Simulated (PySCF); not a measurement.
# One shape, several levels: GaNH6 (SMILES [NH3+][GaH3-])

Aim: a comparison of 3 runs (CCSD(T)/pc-0, CCSD(T)/pc-1, CCSD(T)/aug-pc-1) of GaNH6. The job is set up through a Python script.

The calculation is run with PySCF 2.14.0.

## 1. The structure to begin with

The species is GaNH6 (8 atoms), meant as a singlet with charge 0. As SMILES, `[NH3+][GaH3-]`. The shape is that of a PBE0-D4/def2-TZVP optimisation.

Bond lengths: N1–Ga2 2.151 Å, N1–H3 1.013 Å, N1–H4 1.013 Å, N1–H5 1.013 Å, Ga2–H6 1.582 Å, Ga2–H7 1.582 Å, Ga2–H8 1.582 Å. Some angles: N1–Ga2–H6 98.3°, N1–Ga2–H7 98.3°, N1–Ga2–H8 98.3°, Ga2–N1–H3 110.7°, Ga2–N1–H4 110.7°, Ga2–N1–H5 110.7°, H6–Ga2–H7 118.0°, H6–Ga2–H8 118.0°, H7–Ga2–H8 118.0°, H3–N1–H4 108.2°.

## 2. The energy at CCSD(T)/pc-0 (run 1)

start.xyz

```xyz
8

N     -0.313300    -0.153600    -0.970200
Ga     0.367200     0.153200     1.047500
H     -0.334500     0.723200    -1.478000
H     -1.247400    -0.546600    -0.977000
H      0.302300    -0.790400    -1.462500
H     -0.755200     1.164500     1.515600
H      1.800200     0.736200     0.718800
H      0.273000    -1.343500     1.550100
```

input.py

```python
from pyscf import gto, cc

mol = gto.M(
    atom='start.xyz',
    verbose=3,
    basis='pc-0',
    max_memory=1860,
    spin=0,
)

hf = mol.RHF()
hf.conv_tol = 1e-10
hf.kernel()
if not hf.converged:
    hf = hf.newton().run(hf.mo_coeff, hf.mo_occ)

mycc = cc.CCSD(hf, frozen=10)
mycc.kernel()
e_t = mycc.ccsd_t()
e_tot = mycc.e_tot + e_t
print('E = %.10f Eh' % e_tot)
```

Started as:

```sh
OMP_NUM_THREADS=1 python input.py
```

The program printed:

```text
converged SCF energy = -1979.47860198095
E(CCSD) = -1979.661063912051  E_corr = -0.1824619310975576
CCSD(T) correction = -0.00267620153510303
E = -1979.6637401136 Eh
```

Run time: 1.8 s. Hardware: 1 thread of Arm Neoverse V1, shared host; peak memory 0.13 GiB.

## 3. The energy at CCSD(T)/pc-1 (run 2)

calc.py

```python
from pyscf import gto, scf, cc

system = gto.Mole()
system.atom = '''
N     -0.592051    -0.290262    -1.833412
Ga     0.693907     0.289506     1.979488
H     -0.632113     1.366650    -2.793015
H     -2.357244    -1.032924    -1.846262
H      0.571264    -1.493640    -2.763724
H     -1.427121     2.200586     2.864069
H      3.401885     1.391216     1.358335
H      0.515895    -2.538847     2.929264
'''
system.spin = 0
system.charge = 0
system.unit = 'bohr'
system.verbose = 3
system.max_memory = 1860
system.basis = 'pc-1'
system.build()

mf = scf.RHF(system)
mf.conv_tol = 1e-10
mf.kernel()
if not mf.converged:
    mf = mf.newton().run(mf.mo_coeff, mf.mo_occ)

mycc = cc.CCSD(mf, frozen=10)
mycc.kernel()
e_t = mycc.ccsd_t()
e_final = mycc.e_tot + e_t
print(f'total energy: {e_final:.8f} hartree')
```

Started as:

```sh
OMP_NUM_THREADS=1 python calc.py
```

The program printed:

```text
converged SCF energy = -1981.06258680838
E(CCSD) = -1981.381653851233  E_corr = -0.3190670428539293
CCSD(T) correction = -0.0068459984142901
total energy: -1981.38849985 hartree
```

It took 11 s on 1 thread of Arm Neoverse V1, shared host; peak memory 0.24 GiB.

## 4. A single-point energy at CCSD(T)/aug-pc-1 (run 3)

geometry.xyz

```xyz
8
GaH6N
N     -0.313300    -0.153600    -0.970200
Ga     0.367200     0.153200     1.047500
H     -0.334500     0.723200    -1.478000
H     -1.247400    -0.546600    -0.977000
H      0.302300    -0.790400    -1.462500
H     -0.755200     1.164500     1.515600
H      1.800200     0.736200     0.718800
H      0.273000    -1.343500     1.550100
```

job.py

```python
from pyscf import gto, scf, cc

system = gto.M(
    atom='geometry.xyz',
    spin=0,
    verbose=3,
    basis='aug-pc-1',
    max_memory=1860,
)

mf = scf.RHF(system)
mf.conv_tol = 1e-10
mf.kernel()
if not mf.converged:
    mf = mf.newton().run(mf.mo_coeff, mf.mo_occ)

mycc = cc.CCSD(mf, frozen=10)
mycc.kernel()
e_t = mycc.ccsd_t()
energy = mycc.e_tot + e_t
print(f'total energy: {energy:.8f} hartree')
```

Started as:

```sh
OMP_NUM_THREADS=1 python job.py
```

The program printed:

```text
converged SCF energy = -1981.06899095061
E(CCSD) = -1981.403640163839  E_corr = -0.3346492132280888
CCSD(T) correction = -0.00845267486413741
total energy: -1981.41209284 hartree
```

Wall time 87 s (1 thread of Arm Neoverse V1, shared host); peak memory 0.9 GiB.

## 5. The series

```
run             level   energy (Eh)  dipole moment (D) of the reference  HOMO energy (eV)  LUMO energy (eV)  wall time
  1      CCSD(T)/pc-0  -1979.663740                                5.68            -10.47              4.71      1.8 s
  2      CCSD(T)/pc-1  -1981.388500                                5.13            -10.60              2.81       11 s
  3  CCSD(T)/aug-pc-1  -1981.412093                                5.00            -10.57              0.45       87 s
```

## 6. Results

| quantity | value |
| --- | --- |
| run 3: total energy | -1981.41209 Eh |
| run 3: dipole moment (Hartree–Fock density) | 5.00 D |
| run 3: HOMO energy (Hartree–Fock orbitals) | -10.57 eV |
| run 3: LUMO energy (Hartree–Fock orbitals) | 0.45 eV |
| run 3: HOMO–LUMO gap (Hartree–Fock orbitals) | 11.02 eV |
| run 3: correlation energy (10 core orbitals frozen) | -343.1 mEh |
| run 3: (T) correction | -8.45 mEh |
| run 3: T1 diagnostic | 0.009 |

In words: Over the runs the total energy spans 47.575 eV. All runs together took 100 s, the longest 87 s.
